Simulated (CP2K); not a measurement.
# B3LYP/6-31G(d) (spherical functions) run of C2H2Cl2Si (SMILES C#C[SiH](Cl)Cl)

Aim: the vertical singlet–triplet gap of C2H2Cl2Si at B3LYP/6-31G* (spherical functions), from 2 runs. 

The calculation is run with CP2K 2026.2.

12 further runs of the same task are left out: 7 that didn't finish, 5 set aside as unsound or not needed.

### 1 Starting point

C2H2Cl2Si: 7 atoms, total charge 0, spin state singlet. As SMILES, `C#C[SiH](Cl)Cl`. The coordinates come from a PBE0-D4/def2-TZVP relaxation.

Bond lengths: C1–C2 1.205 Å, C2–Si3 1.807 Å, Si3–Cl4 2.037 Å, Si3–Cl5 2.037 Å, C1–H6 1.066 Å, Si3–H7 1.472 Å. Angles: C1–C2–Si3 179.1°, C2–Si3–Cl4 109.2°, C2–Si3–Cl5 109.2°, Cl4–Si3–Cl5 109.6°, C2–C1–H6 179.8°, C2–Si3–H7 111.4°, Cl4–Si3–H7 108.7°, Cl5–Si3–H7 108.7°.

### 2 A single-point energy at B3LYP/6-31G(d) (spherical functions)

The input, molecule.inp:

```
&GLOBAL
  PROJECT molecule
  RUN_TYPE ENERGY
  PRINT_LEVEL MEDIUM
&END GLOBAL

&FORCE_EVAL
  METHOD QUICKSTEP
  &DFT
    BASIS_SET_FILE_NAME ./6_31gs.basis
    POTENTIAL_FILE_NAME POTENTIAL
    &QS
      METHOD GAPW
      EPS_DEFAULT 1.0E-10
    &END QS
    &MGRID
      CUTOFF 280
      REL_CUTOFF 50
      NGRIDS 4
    &END MGRID
    &POISSON
      PERIODIC NONE
      POISSON_SOLVER MULTIPOLE
    &END POISSON
    &SCF
      SCF_GUESS ATOMIC
      EPS_SCF 1.0E-07
      MAX_SCF 100
      ADDED_MOS 5
      &DIAGONALIZATION
        ALGORITHM STANDARD
      &END DIAGONALIZATION
      &MIXING
        METHOD DIRECT_P_MIXING
        ALPHA 0.4
      &END MIXING
    &END SCF
    &XC
      &XC_FUNCTIONAL
        &HYB_GGA_XC_B3LYP
        &END HYB_GGA_XC_B3LYP
      &END XC_FUNCTIONAL
      &HF
        FRACTION 0.2
        &SCREENING
          EPS_SCHWARZ 1.0E-10
        &END SCREENING
        &MEMORY
          MAX_MEMORY 1050
        &END MEMORY
      &END HF
    &END XC
    &PRINT
      &MOMENTS
        PERIODIC F
        REFERENCE COM
        MAX_MOMENT 1
      &END MOMENTS
      &MO ON
        ENERGIES T
        OCCUPATION_NUMBERS T
        NDIGITS 6
        &EACH
          QS_SCF 0
        &END EACH
        ADD_LAST NUMERIC
      &END MO
      &LOWDIN ON
      &END LOWDIN
      &HIRSHFELD OFF
      &END HIRSHFELD
      &MO_MOLDEN ON
        NDIGITS 8
      &END MO_MOLDEN
    &END PRINT
  &END DFT
  &SUBSYS
    &CELL
      ABC 9.8 10.3 11.8
      PERIODIC NONE
    &END CELL
    &COORD
      C      0.222100    -0.669300     1.881600
      C      0.127700    -0.285200     0.743200
      Si     0.012700     0.282700    -0.968900
      Cl    -1.510600    -0.698400    -1.899200
      Cl    -0.353700     2.286200    -0.986900
      H      0.302500    -1.008200     2.889500
      H      1.260700     0.024000    -1.705100
    &END COORD
    &TOPOLOGY
      &CENTER_COORDINATES
      &END CENTER_COORDINATES
    &END TOPOLOGY
    &KIND C
      BASIS_SET 6-31Gs
      POTENTIAL ALL
      LEBEDEV_GRID 194
      RADIAL_GRID 100
    &END KIND
    &KIND Si
      BASIS_SET 6-31Gs
      POTENTIAL ALL
      LEBEDEV_GRID 194
      RADIAL_GRID 100
    &END KIND
    &KIND Cl
      BASIS_SET 6-31Gs
      POTENTIAL ALL
      LEBEDEV_GRID 194
      RADIAL_GRID 100
    &END KIND
    &KIND H
      BASIS_SET 6-31Gs
      POTENTIAL ALL
      LEBEDEV_GRID 194
      RADIAL_GRID 100
    &END KIND
  &END SUBSYS
&END FORCE_EVAL
```

The run is started by

```
$ OMP_NUM_THREADS=1 cp2k.psmp -i molecule.inp -o molecule.out
```

Standard output:

```text
CP2K| version string:                                       CP2K version 2026.2
[...]
 GLOBAL| Method name                                                        CP2K
[...]
 GLOBAL| Run type                                                         ENERGY
[...]
 DFT| Spin restricted Kohn-Sham (RKS) calculation                            RKS
 DFT| Multiplicity                                                             1
[...]
 DFT| Charge                                                                   0
[...]
 FUNCTIONAL| HYB_GGA_XC_B3LYP:
[...]
 QS| Method:                                                                GAPW
[...]
 QS| Density cutoff [a.u.]:                                                140.0
[...]
 QS| Relative density cutoff [a.u.]:                                        25.0
[...]
                             - Atoms:                                          7
[...]
                             - Spherical basis functions:                     86
[...]
 Number of electrons:                                                         62
[...]
     1 P_Mix/Diag. 0.40E+00    6.0     0.45298849     -1288.0527395297 -1.29E+03
[...]
    16 DIIS/Diag.  0.22E-07    1.3     0.00000002     -1287.3271665949 -9.09E-13
  *** SCF run converged in    16 steps ***
[...]
  Overlap energy of the core charge distribution:               0.00006339084075
  Self energy of the core charge distribution:               -584.39170119398727
  Core Hamiltonian energy:                                   -706.70885960060912
  Hartree energy:                                             151.54309068021223
  Exchange-correlation energy:                                -14.12589545646679
  Hartree-Fock Exchange energy:                               -17.31988777111282
[...]
                     Mulliken Population Analysis
 #  Atom  Element  Kind  Atomic population                           Net charge
       1     C        1          6.104966                             -0.104966
       2     C        1          6.112176                             -0.112176
       3     Si       2         13.561165                              0.438835
       4     Cl       3         17.202450                             -0.202450
       5     Cl       3         17.200201                             -0.200201
       6     H        4          0.787692                              0.212308
       7     H        4          1.031350                             -0.031350
 # Total charge                             62.000000                 -0.000000
[...]
  Dipole moment [Debye]
    X=  0.1262420E+01 Y= -0.9896656E+00 Z=  0.1697799E+01  Total=      2.3357364
 ENERGY| Total FORCE_EVAL ( QS ) energy [hartree]          -1287.327166594921664
[...]
```

Wall time 27 s (1 thread of Arm Neoverse V2, shared host); peak memory 0.66 GiB.

### 3 The triplet at the same level

The input, molecule.xyz:

```xyz
7

C      0.222100    -0.669300     1.881600
C      0.127700    -0.285200     0.743200
Si     0.012700     0.282700    -0.968900
Cl    -1.510600    -0.698400    -1.899200
Cl    -0.353700     2.286200    -0.986900
H      0.302500    -1.008200     2.889500
H      1.260700     0.024000    -1.705100
```

The input, mol.inp:

```
&FORCE_EVAL
 METHOD Quickstep
 &DFT
  BASIS_SET_FILE_NAME ./6_31gs.basis
  POTENTIAL_FILE_NAME POTENTIAL
  CHARGE 0
  MULTIPLICITY 3
  UNRESTRICTED_KOHN_SHAM T
  &QS
   METHOD GAPW
   EPS_DEFAULT 1.0E-10
  &END
  &MGRID
   CUTOFF 280
   REL_CUTOFF 50
   NGRIDS 4
  &END
  &POISSON
   PERIODIC NONE
   POISSON_SOLVER MULTIPOLE
  &END
  &SCF
   SCF_GUESS ATOMIC
   EPS_SCF 1.0E-06
   MAX_SCF 40
   &OT ON
    MINIMIZER CG
    PRECONDITIONER FULL_ALL
   &END
   &OUTER_SCF
    EPS_SCF 1.0E-06
    MAX_SCF 8
   &END
  &END
  &XC
   &XC_FUNCTIONAL
    &HYB_GGA_XC_B3LYP
    &END
   &END
   &HF
    FRACTION 0.2
    &SCREENING
     EPS_SCHWARZ 1.0E-10
     SCREEN_ON_INITIAL_P F
    &END
    &INTERACTION_POTENTIAL
     POTENTIAL_TYPE COULOMB
    &END
    &MEMORY
     MAX_MEMORY 1050
    &END
   &END
  &END
  &PRINT
   &MOMENTS
    PERIODIC F
    REFERENCE COM
    MAX_MOMENT 1
   &END
   &MO_CUBES
    NLUMO 3
    NHOMO -1
    WRITE_CUBE F
   &END
   &LOWDIN ON
   &END
   &HIRSHFELD OFF
   &END
  &END
 &END
 &SUBSYS
  &CELL
   ABC [angstrom] 9.8 10.3 11.8
   PERIODIC NONE
  &END
  &TOPOLOGY
   COORD_FILE_NAME molecule.xyz
   COORD_FILE_FORMAT XYZ
   &CENTER_COORDINATES
   &END
  &END
  &KIND C
   BASIS_SET 6-31Gs
   POTENTIAL ALL
   LEBEDEV_GRID 194
   RADIAL_GRID 100
  &END
  &KIND Si
   BASIS_SET 6-31Gs
   POTENTIAL ALL
   LEBEDEV_GRID 194
   RADIAL_GRID 100
  &END
  &KIND Cl
   BASIS_SET 6-31Gs
   POTENTIAL ALL
   LEBEDEV_GRID 194
   RADIAL_GRID 100
  &END
  &KIND H
   BASIS_SET 6-31Gs
   POTENTIAL ALL
   LEBEDEV_GRID 194
   RADIAL_GRID 100
  &END
 &END
&END

&GLOBAL
 PROJECT_NAME mol
 RUN_TYPE ENERGY
 PRINT_LEVEL MEDIUM
&END
```

The run is started by

```
$ OMP_NUM_THREADS=1 cp2k.psmp -i mol.inp -o mol.out
```

Standard output, shortened:

```text
CP2K| version string:                                       CP2K version 2026.2
[...]
 GLOBAL| Method name                                                        CP2K
[...]
 GLOBAL| Run type                                                         ENERGY
[...]
 DFT| Spin unrestricted (spin-polarized) Kohn-Sham calculation               UKS
 DFT| Multiplicity                                                             3
[...]
 DFT| Charge                                                                   0
[...]
 FUNCTIONAL| HYB_GGA_XC_B3LYP:
[...]
 QS| Method:                                                                GAPW
[...]
 QS| Density cutoff [a.u.]:                                                140.0
[...]
 QS| Relative density cutoff [a.u.]:                                        25.0
[...]
                             - Atoms:                                          7
[...]
                             - Spherical basis functions:                     86
[...]
 Number of electrons:                                                         32
[...]
     1 OT CG       0.15E+00    7.0     0.26548371     -1206.2210010155 -1.21E+03
[...]
    38 OT CG       0.27E+00    2.4     0.00000062     -1287.1383835313 -2.45E-09
  *** SCF run converged in    38 steps ***
[...]
  Overlap energy of the core charge distribution:               0.00006339084075
  Self energy of the core charge distribution:               -584.39170119398727
  Core Hamiltonian energy:                                   -706.44790754462247
  Hartree energy:                                             151.47752300073935
  Exchange-correlation energy:                                -14.14480694509796
  Hartree-Fock Exchange energy:                               -17.33128501298468
[...]
                     Mulliken Population Analysis
 #  Atom  Element  Kind  Atomic population (alpha,beta) Net charge  Spin moment
       1     C        1         3.554870     2.531325    -0.086195     1.023545
       2     C        1         3.438163     2.635676    -0.073839     0.802486
       3     Si       2         6.902767     6.737489     0.359744     0.165278
       4     Cl       3         8.617993     8.580699    -0.198692     0.037295
[...]
  Dipole moment [Debye]
    X=  0.1294603E+01 Y= -0.1273197E+01 Z=  0.2591496E+01  Total=      3.1643127
[...]
 HOMO - LUMO gap [eV] :    2.897772
 ENERGY| Total FORCE_EVAL ( QS ) energy [hartree]          -1287.138383531345198
[...]
```

Run time: 5 min. Hardware: 1 thread of Arm Neoverse V2, shared host; peak memory 0.8 GiB.

### 4 Summary of results

At B3LYP/6-31G* (spherical functions):

```
                                        quantity           value
                           singlet: total energy  -1287.32717 Eh
                          singlet: dipole moment          2.34 D
                            singlet: HOMO energy        -8.31 eV
                            singlet: LUMO energy        -0.81 eV
                          singlet: HOMO–LUMO gap         7.51 eV
                           triplet: total energy  -1287.13838 Eh
                          triplet: dipole moment          3.16 D
     triplet: HOMO energy (highest over α and β)        -3.48 eV
                                   triplet: ⟨S²⟩           2.005
vertical energy of the triplet above the singlet        5.137 eV
```

At this shape the triplet lies 5.14 eV (496 kJ/mol) above the singlet.
